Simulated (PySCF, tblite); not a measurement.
**C₄H₁₂AlN: geometry, infrared bands and NMR shifts**

Wanted: the infrared bands and NMR shifts of C₄H₁₂AlN (`CC(C)(C)[NH][AlH2]`), by calculation.

The runs use tblite 0.8.0 and PySCF 2.14.0, with density-fitted response routines of our own; the level of theory stands in each step. All values are computed, except where a source is named. Atoms are numbered from 0 throughout.

## (1) Starting geometry

18 atoms, charge 0, multiplicity 1; geometry from: force field or distance geometry start.

Bonds of the start (Å): C0–C1 1.52, C1–C2 1.51, C1–C3 1.51, C1–N4 1.44, N4–Al5 1.92, C0–H6 1.11, C0–H7 1.11, C0–H8 1.12, C2–H9 1.14, C2–H10 1.11, C2–H11 1.10, C3–H12 1.11, C3–H13 1.11, C3–H14 1.09, N4–H15 1.06, Al5–H16 1.59, Al5–H17 1.61.

## (2) Relaxing the molecule with GFN2-xTB

The job: settings as JSON, then the geometry in Å.

```
{"job": {"kind": "relax", "xc": "GFN2-xTB", "basis": "xTB"}, "charge": 0, "multiplicity": 1}
C      0.098800    -0.523300    -1.334400
C     -0.328400    -0.084200     0.056600
C     -1.655600    -0.734600     0.373600
C     -0.559500     1.407300     0.136600
N      0.643700    -0.577700     1.004700
Al     2.417600     0.075000     0.687400
H      0.516300    -1.548400    -1.224000
H      0.881700     0.170400    -1.709500
H     -0.795600    -0.533000    -2.012800
H     -2.210100    -0.008000     1.049400
H     -2.210400    -0.818200    -0.580500
H     -1.529300    -1.683800     0.916800
H     -1.110300     1.673900    -0.783500
H     -1.259400     1.575700     0.977500
H      0.359000     1.985300     0.272400
H      0.667900    -1.626400     0.883500
H      2.846700     0.692500    -0.717700
H      3.218000     0.564000     1.992200
```

Started as:

```console
$ OMP_NUM_THREADS=1 python probes_run.py task.json out
```

This one command runs all jobs of the session in turn.

**Question.** This job is followed by: GFN2-xTB harmonic vibrations, gas phase; GIAO PBE0/pcSseg-1 NMR shielding, non-relativistic, gas phase. What will the session give for the following? strongest single infrared mode (GFN2-xTB); zero-point energy (GFN2-xTB); 13C shifts against TMS (PBE0/pcSseg-1, means over atoms taken as alike); 1H shifts against TMS (PBE0/pcSseg-1, means over atoms taken as alike); 15N shifts against NH3 (PBE0/pcSseg-1); 27Al shifts against AlH4- (PBE0/pcSseg-1).

The runs gave:

```
                                                               quantity                  value
                              strongest single infrared mode (GFN2-xTB)  1775 cm⁻¹, 484 km/mol
                                           zero-point energy (GFN2-xTB)          92.6 kcal/mol
13C shifts against TMS (PBE0/pcSseg-1, means over atoms taken as alike)         54.9, 35.3 ppm
 1H shifts against TMS (PBE0/pcSseg-1, means over atoms taken as alike)  5.30, 1.41, -0.24 ppm
                                 15N shifts against NH3 (PBE0/pcSseg-1)               64.7 ppm
                              27Al shifts against AlH4- (PBE0/pcSseg-1)              153.2 ppm
```

What this shows: Relaxing lowered the energy by 1.186 eV in 141 steps; the close pair that moved most is N4–Al5, from 1.917 to 1.780 Å. All 48 modes are real, so the xTB geometry is a minimum. The strongest single mode, at 1775 cm⁻¹, moves mainly H16 and H17. GFN2-xTB is a fitted tight-binding method: band positions and strengths are rough. Its intensities can rank the bands wrongly. C1 (fully substituted sp3 carbon bonded to N) lies farthest downfield among carbon, at 54.9 ppm; deshielded by the electronegative neighbour.

Wall-clock, with 18 atoms in the input: PBE0/pcSseg-1 NMR shielding in PySCF, 44 s, on one thread of Arm Neoverse N1. The hosts were shared with other jobs.
